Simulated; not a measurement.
# Hf2Cd: a relaxation

Wanted: a converged relaxation for Hf2Cd, and a check of what comes out. The structure is shown as the input types it.

Method: DFT, PBE, PAW with the program's default frozen-core files, scalar-relativistic.

### Step 1. Starting point

The structure is tetragonal, space group I4/mmm (No. 139). The conventional cell has a = 3.062 Å, b = 3.062 Å, c = 13.767 Å, α = 90.00°, β = 90.00°, γ = 90.00°. Hf (site symmetry 4mm) has 8 Hf at 3.05 to 3.06 Å and 4 Cd at 3.21 Å as nearest neighbours. Around Cd (site symmetry 4/mmm) lie 4 Cd at 3.06 Å and 8 Hf at 3.21 Å.

As a file:

```cif
data_structure
_symmetry_space_group_name_H-M 'I4/mmm'
_symmetry_Int_Tables_number 139
_cell_length_a 3.0625
_cell_length_b 3.0625
_cell_length_c 13.7665
_cell_angle_alpha 90.000
_cell_angle_beta 90.000
_cell_angle_gamma 90.000
_cell_volume 129.11
loop_
_atom_site_label
_atom_site_type_symbol
_atom_site_symmetry_multiplicity
_atom_site_Wyckoff_symbol
_atom_site_fract_x
_atom_site_fract_y
_atom_site_fract_z
_atom_site_occupancy
Hf1 Hf 4 e 0.50000 0.50000 0.17204 1
Cd1 Cd 2 a 0.00000 0.00000 0.00000 1
```

### Step 2. Input and run

input.yaml

```yaml
crystal:
  lattice:
    - [-1.53124505, 1.53124505, 6.88326323]
    - [1.53124505, -1.53124505, 6.88326323]
    - [1.53124505, 1.53124505, -6.88326323]
  atoms:
    - { symbol: Hf, position: [0.67204315, 0.67204315, 0.0] }
    - { symbol: Hf, position: [0.32795685, 0.32795685, 0.0] }
    - { symbol: Cd, position: [0.0, 0.0, 0.0] }
kpoints:
  mp_grid: { grid: [16, 16, 16] }
scf:
  occupations: { method: fermi_dirac, width: 0.05 }
  max_iter: 50
hamiltonian:
  xc: pbe
  pseudopotentials: { kind: paw }
output:
  forces: true
  stress: true
relax:
  f_tol: 0.005
  max_steps: 50
  cell: {}
  max_displacement: 5.0
```

The run is started by

```sh
$ dft run input.yaml --threads 2 --pin off --max-ram 6144MiB --backend cpu --events-out ev --progress --plain --runs-dir out
```

What happens when this is run?

The run converged and reported no error. Convergence says nothing about whether the input makes sense.

In the input, relax.max_displacement is 5.0. The risk: steps too long. It still converged here, which does not make the setting sound.

The test: delete relax.max_displacement (the default then holds).

Two timed runs behind this (inputs of 3 atoms) needed 54 s of wall time each, on 2 threads of Intel Xeon 6975P-C (Granite Rapids). The hosts were shared, and the program was a development build.
